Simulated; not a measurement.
# Bi3O2: a trial structure relaxed, part 3 of 3

Where does Bi3O2 go from the start given, anti-corundum type (R-3c, No. 167)?

DFT PBE, scalar-relativistic, plane waves, PAW. Earlier steps stand in the parts before.

### Step 4. Full relaxation

File input.yaml:

```yaml
crystal:
  lattice:
    - [3.2391276946, 1.8701112464, 5.7902536221]
    - [-3.2391276946, 1.8701112464, 5.7902536221]
    - [0.0, -3.7402224929, 5.7902536221]
  atoms:
    - { symbol: Bi, position: [0.6088357833, 0.8911642167, 0.25] }
    - { symbol: Bi, position: [0.25, 0.6088357833, 0.8911642167] }
    - { symbol: Bi, position: [0.8911642167, 0.25, 0.6088357833] }
    - { symbol: Bi, position: [0.3911642167, 0.1088357833, 0.75] }
    - { symbol: Bi, position: [0.75, 0.3911642167, 0.1088357833] }
    - { symbol: Bi, position: [0.1088357833, 0.75, 0.3911642167] }
    - { symbol: O, position: [0.3426774612, 0.3426774612, 0.3426774612] }
    - { symbol: O, position: [0.1573225388, 0.1573225388, 0.1573225388] }
    - { symbol: O, position: [0.6573225388, 0.6573225388, 0.6573225388] }
    - { symbol: O, position: [0.8426774612, 0.8426774612, 0.8426774612] }
basis:
  ecutwfc: 420
kpoints:
  mp_grid: { grid: [6, 6, 6] }
hamiltonian:
  xc: pbe
scf:
  occupations: { method: gaussian, width: 0.1 }
output:
  forces: true
  stress: true
  eigenvalues: true
relax:
  adjacent_minimum: "off"
  f_tol: 0.01
  max_steps: 80
  cell: { stress_tol: 0.05 }
```

Run with:

```console
dft run input.yaml --threads 1 --pin off --max-ram 2560MiB --backend cpu --events-out ev --progress --plain --runs-dir out
```

Output:

```text
Warning: RAYON_NUM_THREADS=1 ignored (pool sized by the plan → 1); use --threads N
Engine: dft, x86_64-unknown-linux-gnu
Pseudopotentials: kind: paw
Pseudopotential: Bi, paw, valence charge 15, recommended cutoff 420 eV (normal), Bi.paw
Pseudopotential: O, paw, valence charge 6, recommended cutoff 420 eV (normal), O.paw
Functional definition: PBE
  parameter kappa = 0.804
  parameter beta = 0.06672455060314922
  exchange = pbe_x(kappa = kappa, mu = beta*pi^2/3)
  correlation = pbe_c(beta = beta)
Crystal: 10 atoms, lattice volume = 210.448 Å³
Basis set: ecut = 420 eV, 4141 PW (Γ), exchange–correlation on 96×96×96 points (8 copies of the dense FFT grid, shifted against one another)
Bands: 69, of which v1, the nominal top of the filled ones, is band 57 counted from 1 (56 counted from 0)
Symmetry: 12 space group operations
Space group: R-3c (ITA 167), of the structure as read, at distance tolerance 5.9e-5 Å
k-points: 32 of 216
Non-local potential: Bi, projectors of the file, l = 0: 2, l = 1: 2, l = 2: 2, l = 3: 2
Non-local potential: O, projectors of the file, l = 0: 2, l = 1: 2, l = 2: 1
PAW form: soft (Blöchl's): semilocal exchange-correlation on the pseudo side does not see the compensation charge
PAW one-centre angular grid: Bi, 590 points (default); XC on 64 Gauss nodes
PAW one-centre angular grid: O, 110 points (default); XC on 64 Gauss nodes
Initial density: superposition of atomic densities (neutral atoms: chi_scale 0, normalization atom), corrected by the library's trained network
Initial wavefunctions: pseudopotential atomic-orbital guess
Functional: x = pbe(κ = 0.804, μ = 0.2195149727645171), c = pbe(β = 0.06672455060314922)
SCF iter   1: F=—  HF=-76642.892357 eV  |F-HF|=—  |Δ(HF+E_count)|=         —  Δρ=3.72e-3  dr2=2.66e-2  ethr=1.77e-3  ⟨swp⟩=6.8  Hψ=8874  notcnv=0  defer=2
preconditioner: auto → Kerker (q_TF=auto, 2.463 Å⁻¹)  [metal: Δε(μ)=0.056 eV  Ē_g=17.910 eV  σ=0.100 eV  W_gap=0.30  n_scr=58 (ndim 8)  ℏωp=27.3 eV  f_vac=0.000  D(μ)=3.81/eV (n_scr^D=14)]
SCF iter   2: F=—  HF=-76642.886144 eV  |F-HF|=—  |Δ(HF+E_count)|=   6.21e-3  Δρ=1.72e-3  dr2=6.50e-3  ethr=2.34e-5  ⟨swp⟩=2.6  Hψ=3850  notcnv=0  defer=3
SCF iter   3: F=—  HF=-76642.885726 eV  |F-HF|=—  |Δ(HF+E_count)|=   4.17e-4  Δρ=4.17e-4  dr2=6.41e-4  ethr=5.70e-6  ⟨swp⟩=2.0  Hψ=2587  notcnv=0  defer=3
SCF iter   4: F=—  HF=-76642.885657 eV  |F-HF|=—  |Δ(HF+E_count)|=   6.97e-5  Δρ=1.23e-4  dr2=7.83e-5  ethr=5.62e-7  ⟨swp⟩=2.2  Hψ=2960  notcnv=0  defer=3
SCF iter   5: F=—  HF=-76642.885713 eV  |F-HF|=—  |Δ(HF+E_count)|=   5.66e-5  Δρ=4.97e-5  dr2=1.19e-5  ethr=6.87e-8  ⟨swp⟩=2.0  Hψ=2573  notcnv=0  defer=3
SCF iter   6: F=—  HF=-76642.885713 eV  |F-HF|=—  |Δ(HF+E_count)|=   8.39e-8  Δρ=1.41e-5  dr2=7.99e-7  ethr=1.04e-8  ⟨swp⟩=2.0  Hψ=2757  notcnv=0  defer=3
SCF iter   7: F=-76642.885713 eV  HF=-76642.885713 eV  |F-HF|=1.01e-8  |Δ(HF+E_count)|=   2.56e-8  Δρ=3.65e-6  dr2=4.29e-8  ethr=8.77e-11  ⟨swp⟩=9.2  Hψ=10631  notcnv=0
SCF 1 converged in 7 iterations: F = -76642.885713 eV  dr2 = 4.29e-8
relax step   1: F+E_penalty+E_count = -76642.88571328 eV  Δ(F+E_penalty+E_count) = +0.000e0 eV  max|allowed force component| = 4.580e-2 eV/Å  Δτ_max = 0.0000 Å  P = -0.269 GPa  Ω = 210.448 Å³  (7 SCF iters, dr2 threshold 1.00e-7 eV, accepted)
[... from here on, the SCF cycles and remarks between the steps are left out ...]
relax step   2: F+E_penalty+E_count = -76642.88196468 eV  Δ(F+E_penalty+E_count) = +3.749e-3 eV  max|allowed force component| = 8.480e-2 eV/Å  Δτ_max = 0.0475 Å  P = +0.338 GPa  Ω = 209.287 Å³  energy of the carried Pulay correction = +1.899e-3 eV  (6 SCF iters, dr2 threshold 3.19e-7 eV, rejected (line search))
relax step   3: F+E_penalty+E_count = -76642.89097564 eV  Δ(F+E_penalty+E_count) = -5.262e-3 eV  max|allowed force component| = 1.447e-2 eV/Å  Δτ_max = 0.0178 Å  P = -0.011 GPa  Ω = 209.914 Å³  energy of the carried Pulay correction = +8.719e-4 eV  (9 SCF iters, accepted)
relax step   4: F+E_penalty+E_count = -76642.89173035 eV  Δ(F+E_penalty+E_count) = -7.547e-4 eV  max|allowed force component| = 2.057e-2 eV/Å  Δτ_max = 0.0025 Å  P = +0.044 GPa  Ω = 209.685 Å³  energy of the carried Pulay correction = +1.247e-3 eV  (6 SCF iters, dr2 threshold 1.31e-8 eV, accepted)
relax step   5: F+E_penalty+E_count = -76642.89334529 eV  Δ(F+E_penalty+E_count) = -1.615e-3 eV  max|allowed force component| = 2.605e-2 eV/Å  Δτ_max = 0.0104 Å  P = +0.048 GPa  Ω = 209.244 Å³  energy of the carried Pulay correction = +1.969e-3 eV  (6 SCF iters, dr2 threshold 2.64e-8 eV, accepted)
relax step   6: F+E_penalty+E_count = -76642.89642715 eV  Δ(F+E_penalty+E_count) = -3.082e-3 eV  max|allowed force component| = 2.604e-2 eV/Å  Δτ_max = 0.0202 Å  P = +0.207 GPa  Ω = 208.056 Å³  energy of the carried Pulay correction = +3.924e-3 eV  (7 SCF iters, dr2 threshold 4.24e-8 eV, accepted)
relax step   7: F+E_penalty+E_count = -76642.94496204 eV  Δ(F+E_penalty+E_count) = -4.853e-2 eV  max|allowed force component| = 9.719e-2 eV/Å  Δτ_max = 0.0934 Å  P = +0.451 GPa  Ω = 204.042 Å³  energy of the carried Pulay correction = +1.061e-2 eV  (7 SCF iters, dr2 threshold 1.17e-7 eV, accepted)
relax step   8: F+E_penalty+E_count = -76643.12137331 eV  Δ(F+E_penalty+E_count) = -1.764e-1 eV  max|allowed force component| = 5.099e-2 eV/Å  Δτ_max = 0.1096 Å  P = +0.254 GPa  Ω = 202.482 Å³  energy of the carried Pulay correction = +1.325e-2 eV  (6 SCF iters, dr2 threshold 1.00e-6 eV, accepted)
relax step   9: F+E_penalty+E_count = -76643.06769634 eV  Δ(F+E_penalty+E_count) = +5.368e-2 eV  max|allowed force component| = 2.788e-1 eV/Å  Δτ_max = 0.1081 Å  P = +3.054 GPa  Ω = 198.902 Å³  energy of the carried Pulay correction = +1.937e-2 eV  (6 SCF iters, dr2 threshold 1.00e-6 eV, rejected (line search))
relax step  10: F+E_penalty+E_count = -76643.16006458 eV  Δ(F+E_penalty+E_count) = -3.869e-2 eV  max|allowed force component| = 4.105e-2 eV/Å  Δτ_max = 0.0172 Å  P = -0.728 GPa  Ω = 204.230 Å³  energy of the carried Pulay correction = +1.030e-2 eV  (10 SCF iters, accepted)
relax step  11: F+E_penalty+E_count = -76643.17478734 eV  Δ(F+E_penalty+E_count) = -1.472e-2 eV  max|allowed force component| = 5.027e-2 eV/Å  Δτ_max = 0.0252 Å  P = +0.091 GPa  Ω = 202.994 Å³  energy of the carried Pulay correction = +1.238e-2 eV  (6 SCF iters, dr2 threshold 1.00e-6 eV, accepted)
relax step  12: F+E_penalty+E_count = -76643.17696454 eV  Δ(F+E_penalty+E_count) = -2.177e-3 eV  max|allowed force component| = 1.200e-2 eV/Å  Δτ_max = 0.0133 Å  P = -0.012 GPa  Ω = 202.888 Å³  energy of the carried Pulay correction = +1.256e-2 eV  (6 SCF iters, dr2 threshold 1.58e-7 eV, accepted)
relax step  13: F+E_penalty+E_count = -76643.17713480 eV  Δ(F+E_penalty+E_count) = -1.703e-4 eV  max|allowed force component| = 7.039e-4 eV/Å  Δτ_max = 0.0037 Å  P = +0.004 GPa  Ω = 202.863 Å³  energy of the carried Pulay correction = +1.260e-2 eV  (6 SCF iters, dr2 threshold 9.00e-9 eV, accepted)
relax step  14: F+E_penalty+E_count = -76643.24390812 eV  Δ(F+E_penalty+E_count) = -6.677e-2 eV  max|allowed force component| = 2.637e-3 eV/Å  Δτ_max = 0.0000 Å  P = +0.374 GPa  Ω = 202.863 Å³  stress off target by 1.25e0 GPa  SCF on the basis re-selected at this cell (its energy is not comparable with the rows above)  (7 SCF iters)
relax step  15: F+E_penalty+E_count = -76643.25544452 eV  Δ(F+E_penalty+E_count) = -1.154e-2 eV  max|allowed force component| = 1.783e-3 eV/Å  Δτ_max = 0.0069 Å  P = +0.124 GPa  Ω = 203.771 Å³  energy of the carried Pulay correction = -1.520e-3 eV  (6 SCF iters, dr2 threshold 1.00e-6 eV, accepted)
relax step  16: F+E_penalty+E_count = -76643.25567496 eV  Δ(F+E_penalty+E_count) = -2.304e-4 eV  max|allowed force component| = 8.616e-4 eV/Å  Δτ_max = 0.0032 Å  P = -0.019 GPa  Ω = 204.268 Å³  energy of the carried Pulay correction = -2.336e-3 eV  (6 SCF iters, dr2 threshold 3.23e-7 eV, accepted)
relax step  17: F+E_penalty+E_count = -76643.25873878 eV  Δ(F+E_penalty+E_count) = -3.064e-3 eV  max|allowed force component| = 8.883e-4 eV/Å  Δτ_max = 0.0000 Å  P = +0.005 GPa  Ω = 204.268 Å³  stress off target by 6.12e-2 GPa  SCF on the basis re-selected at this cell (its energy is not comparable with the rows above)  (6 SCF iters)
relax step  18: F+E_penalty+E_count = -76643.25886346 eV  Δ(F+E_penalty+E_count) = -1.247e-4 eV  max|allowed force component| = 1.087e-3 eV/Å  Δτ_max = 0.0006 Å  P = +0.043 GPa  Ω = 204.204 Å³  energy of the carried Pulay correction = +9.406e-5 eV  (6 SCF iters, dr2 threshold 9.36e-9 eV, accepted)
relax step  19: F+E_penalty+E_count = -76643.25872196 eV  Δ(F+E_penalty+E_count) = +1.415e-4 eV  max|allowed force component| = 1.693e-4 eV/Å  Δτ_max = 0.0002 Å  P = +0.001 GPa  Ω = 204.304 Å³  energy of the carried Pulay correction = -6.448e-5 eV  (6 SCF iters, dr2 threshold 6.58e-9 eV, accepted)
relax step  20: F+E_penalty+E_count = -76643.25879359 eV  Δ(F+E_penalty+E_count) = -7.163e-5 eV  max|allowed force component| = 1.850e-4 eV/Å  Δτ_max = 0.0000 Å  P = +0.001 GPa  Ω = 204.304 Å³  stress off target by 3.13e-3 GPa  SCF on the basis re-selected at this cell (its energy is not comparable with the rows above)  (8 SCF iters)
basis re-selected at this cell: Δ(F+E_penalty+E_count) = -7.163e-5 eV, ΔP = +0.000 GPa vs the last step (what re-selecting the basis moved, of the pressure what is left beyond the Pulay correction that the steps carried, after the strain that the cell walked since its last selection, with what the two solves' SCF thresholds leave and, on support functions, any second-order correction that the steps lacked; it is no measure of the basis error at this ecutwfc). This SCF's stress stands 3.13e-3 GPa from its target on what of the cell is left free (relax.cell.stress_tol is 5.00e-2 GPa) and its largest allowed force component is 1.85e-4 eV/Å (relax.f_tol is 1.00e-2 eV/Å): within both
SCF converged after 8 iterations
Free energy (F): -76643.258794 eV
Harris-Foulkes:  -76643.258794 eV  (|F-HF|=4.37e-11)
Internal energy: -76643.244926 eV  (E = F + TS)
E sigma→0 (E₀):  -76643.251860 eV
Entropy (-TS):   -0.013868 eV (-1.387 meV/atom)
Fermi energy:    12.006713 eV
--- Per-component energies (eV) ---
  E_band       = -407.960335
  E_kinetic    = 2501.094320
  E_local      = -9360.117620  (includes V_loc(G=0)·N_el)
  E_nonlocal   = 3561.595210
  E_hartree    = 2994.718501
  E_xc         = -1205.506136
  E_vxc        = -1244.750251  (∫ρ·V_xc dr)
  E_paw        = -64606.345192  (= ΣΔE_a)
  E_vpaw       = -1855.225780  (= ΣTr[D̂ρ^β])
  E_aug_tail   = 0.006780  (compensation charges beyond the density's cutoff)
  E_ewald      = -10528.690788
  E_smearing   = -0.013868  (= −TS)
  E_closure    = 0.000000  (closes the sum)
  Σ components = -76643.258794   (vs F -76643.258794, Δ=0.00e0)
--- Forces (eV/Å), atoms counted from 1 ---
  atom   1  Bi    -0.00012109    -0.00000000     0.00000000
  atom   2  Bi     0.00006055    -0.00010487    -0.00000000
  atom   3  Bi     0.00006055     0.00010487     0.00000000
  atom   4  Bi     0.00012109     0.00000000     0.00000000
  atom   5  Bi    -0.00006055     0.00010487     0.00000000
  atom   6  Bi    -0.00006055    -0.00010487    -0.00000000
  atom   7  O     -0.00000000     0.00000000    -0.00018501
  atom   8  O     -0.00000000    -0.00000000     0.00018501
  atom   9  O      0.00000000    -0.00000000     0.00018501
  atom  10  O      0.00000000     0.00000000    -0.00018501
  max |Σ_I F_I| component: 2.92e-17 eV/Å
--- Stress (GPa, compression-positive) ---
       -0.000174       0.000000       0.000000
        0.000000      -0.000174      -0.000000
        0.000000      -0.000000       0.003130
  P = ⅓ Tr σ = 0.0009 GPa (0.009 kbar)
--- Band table (eV; the first three rows and the last of 32) ---
  k-point 0: bands = ["-11.3617", "-11.3339", "-11.3232", "-11.2914", "-11.2914", "-11.2748", "-11.2748", "-11.2641", "-11.2439", "-11.2370", "-11.2370", "-11.2354", "-11.2302", "-11.2302", "-11.2040", "-11.2040", "-11.1766", "-11.1766", "-11.1702", "-11.1702", "-11.1581", "-11.1534", "-11.1468", "-11.1468", "-11.1434", "-11.1284", "-11.1168", "-11.1168", "-11.1098", "-11.1098", "-6.6950", "-6.0382", "-5.9200", "-5.6068", "-0.2479", "0.5111", "1.8216", "1.8216", "2.0709", "2.0709", "6.3046", "6.3046", "6.5440", "7.1791", "7.1791", "7.4098", "7.4496", "8.8126", "8.9728", "8.9728", "9.0293", "9.2632", "9.2632", "10.7269", "10.7269", "11.3189", "12.0883", "12.0966", "12.0966", "13.0024", "13.3713", "13.3713", "14.1445", "15.6747", "15.6747", "16.3680", "16.3680", "16.4436", "18.0132"]
[... 3 lines left out ...]
--- Relaxed structure (17 steps of the walk, 15 accepted, 3 SCFs on fresh bases) ---
  F+E_penalty+E_count = -76643.25879359 eV   max|allowed force component| = 1.850e-4 eV/Å   (the final SCF, on the basis selected at the relaxed cell)
  cell:  # Å, volume = 204.3038 Å³
    - [2.975441206266265, 1.7178717813765576, 6.661669347756529]
    - [-2.975441206266265, 1.7178717813765576, 6.661669347756529]
    - [-7.416629135505488e-35, -3.43574356281064, 6.661669347741695]
  atoms:
    - { symbol: Bi, position: [0.5880702413672528, 0.9119297586327472, 0.2500000000000001] }
    - { symbol: Bi, position: [0.2500000000000001, 0.5880702413672529, 0.9119297586327475] }
    - { symbol: Bi, position: [0.9119297586327473, 0.2499999999999999, 0.588070241367253] }
    - { symbol: Bi, position: [0.41192975863274706, 0.08807024136725272, 0.7500000000000002] }
    - { symbol: Bi, position: [0.75, 0.4119297586327472, 0.088070241367253] }
    - { symbol: Bi, position: [0.08807024136725256, 0.7500000000000002, 0.41192975863274717] }
    - { symbol: O, position: [0.327040965304475, 0.327040965304475, 0.3270409653044751] }
    - { symbol: O, position: [0.17295903469552493, 0.17295903469552493, 0.17295903469552498] }
    - { symbol: O, position: [0.672959034695525, 0.672959034695525, 0.672959034695525] }
    - { symbol: O, position: [0.8270409653044752, 0.8270409653044752, 0.8270409653044755] }
```

Run time: 4.8 min. Hardware: 1 thread of Intel Xeon 6975P-C (Granite Rapids), shared host; peak memory 0.74 GiB.

Step by step:

| step | energy from step 1 (eV/cell) | largest force component (eV/Å) | pressure (GPa) | volume (Å³) |
| --- | --- | --- | --- | --- |
| 1 | 0.0000 | 0.0458 | -0.27 | 210.45 |
| 2 | 0.0037 | 0.0848 | 0.34 | 209.29 |
| 3 | -0.0053 | 0.0145 | -0.01 | 209.91 |
| 4 | -0.0060 | 0.0206 | 0.04 | 209.68 |
| 5 | -0.0076 | 0.0261 | 0.05 | 209.24 |
| 6 | -0.0107 | 0.0260 | 0.21 | 208.06 |
| 7 | -0.0592 | 0.0972 | 0.45 | 204.04 |
| 8 | -0.2357 | 0.0510 | 0.25 | 202.48 |
| 9 | -0.1820 | 0.2788 | 3.05 | 198.90 |
| 10 | -0.2744 | 0.0411 | -0.73 | 204.23 |
| 11 | -0.2891 | 0.0503 | 0.09 | 202.99 |
| 12 | -0.2913 | 0.0120 | -0.01 | 202.89 |
| 13 | -0.2914 | 0.0007 | 0.00 | 202.86 |
| 14 | -0.3582 | 0.0026 | 0.37 | 202.86 |
| 15 | -0.3697 | 0.0018 | 0.12 | 203.77 |
| 16 | -0.3700 | 0.0009 | -0.02 | 204.27 |
| 17 | -0.3730 | 0.0009 | 0.01 | 204.27 |
| 18 | -0.3731 | 0.0011 | 0.04 | 204.20 |
| 19 | -0.3730 | 0.0002 | 0.00 | 204.30 |
| 20 | -0.3731 | 0.0002 | 0.00 | 204.30 |

Step 1 is the start. Steps 14, 17, 20 each repeat the geometry before them on a plane-wave basis chosen anew, so the energy can jump there without any move. Steps 2, 9 were tried and not accepted.

Lengths and angles in the start's conventional setting:

|  | before | after | change |
| --- | --- | --- | --- |
| a (Å) | 6.478 | 5.951 | -8.1 % |
| b (Å) | 6.478 | 5.951 | -8.1 % |
| c (Å) | 17.371 | 19.985 | +15.0 % |
| volume (Å³/atom) | 21.04 | 20.43 | -2.9 % |
| shortest distance (Å) | 2.447 | 2.533 | +3.5 % |
| space group (0.01 Å) | R-3c | R-3c | same |

Forces and stress were held to the start's 12 operations: a distortion of lower symmetry was not tested.

### Step 5. Changing settings: xc_grid 4, ecutrho_ratio 9, lower_state_search light

File input.yaml:

```yaml
crystal:
  lattice:
    - [2.9754412063, 1.7178717814, 6.6616693478]
    - [-2.9754412063, 1.7178717814, 6.6616693478]
    - [0.0, -3.4357435628, 6.6616693477]
  atoms:
    - { symbol: Bi, position: [0.5880702414, 0.9119297586, 0.25] }
    - { symbol: Bi, position: [0.25, 0.5880702414, 0.9119297586] }
    - { symbol: Bi, position: [0.9119297586, 0.25, 0.5880702414] }
    - { symbol: Bi, position: [0.4119297586, 0.0880702414, 0.75] }
    - { symbol: Bi, position: [0.75, 0.4119297586, 0.0880702414] }
    - { symbol: Bi, position: [0.0880702414, 0.75, 0.4119297586] }
    - { symbol: O, position: [0.3270409653, 0.3270409653, 0.3270409653] }
    - { symbol: O, position: [0.1729590347, 0.1729590347, 0.1729590347] }
    - { symbol: O, position: [0.6729590347, 0.6729590347, 0.6729590347] }
    - { symbol: O, position: [0.8270409653, 0.8270409653, 0.8270409653] }
basis:
  ecutwfc: 420
  xc_grid: 4
  ecutrho_ratio: 9
kpoints:
  mp_grid: { grid: [6, 6, 6] }
hamiltonian:
  xc: pbe
scf:
  occupations: { method: gaussian, width: 0.1 }
  lower_state_search: light
output:
  forces: true
  eigenvalues: true
  stress: true
```

Run with:

```console
dft run input.yaml --threads 1 --pin off --max-ram 2560MiB --backend cpu --events-out ev --progress --plain --runs-dir out
```

Output, cut to the lines that bear on the results:

```text
Warning: RAYON_NUM_THREADS=1 ignored (pool sized by the plan → 1); use --threads N
[...]
[... 4 set-up lines as earlier in the session ...]
[...]
Crystal: 10 atoms, lattice volume = 204.304 Å³
[...]
  atom   5  Bi    -0.00006344     0.00010989     0.00000000
  atom   6  Bi    -0.00006344    -0.00010989    -0.00000000
  atom   7  O      0.00000000     0.00000000    -0.00018932
  atom   8  O      0.00000000    -0.00000000     0.00018932
[...]
--- Stress (GPa, compression-positive) ---
       -0.000181      -0.000000       0.000000
        0.000000      -0.000181      -0.000000
        0.000000      -0.000000       0.003184
  P = ⅓ Tr σ = 0.0009 GPa (0.009 kbar)
--- Band table (eV; the first three rows and the last of 32) ---
[...]
```

Run time: 17 s. Hardware: 1 thread of Intel Xeon 6975P-C (Granite Rapids), shared host; peak memory 2.2 GiB.

```csv
run,ending,energy change,pressure (GPa),gap (eV),force (eV/Å),cycles,time
step 4,converged,0,0.0,0.00,0.00,-,4.8 min
variant,converged,0.0 meV/atom,0.0,0.00,0.00,7,17 s
```


### Step 6. Results

This closing draws on all 3 parts. Changes of volume or cell count from the first structure of part 1.

Formation energies count from the elements, computed with the same settings in runs not shown here.

```
                          quantity                                                                        value
               cell (conventional)  a = 5.951 Å, b = 5.951 Å, c = 19.985 Å, α = 90.00°, β = 90.00°, γ = 120.00°
                       space group                                                               R-3c (No. 167)
                            volume                                                                20.43 Å³/atom
                   gap on the mesh                                                                 none (metal)
formation energy from the elements                                                               -0.408 eV/atom
```

The space group stayed R-3c, and from the first guess the volume went from 22.48 to 20.43 Å³/atom. With -0.41 eV/atom it lies under the elements, which doesn't yet make it stable against other compounds of them. Spin-orbit coupling is left out for Bi.
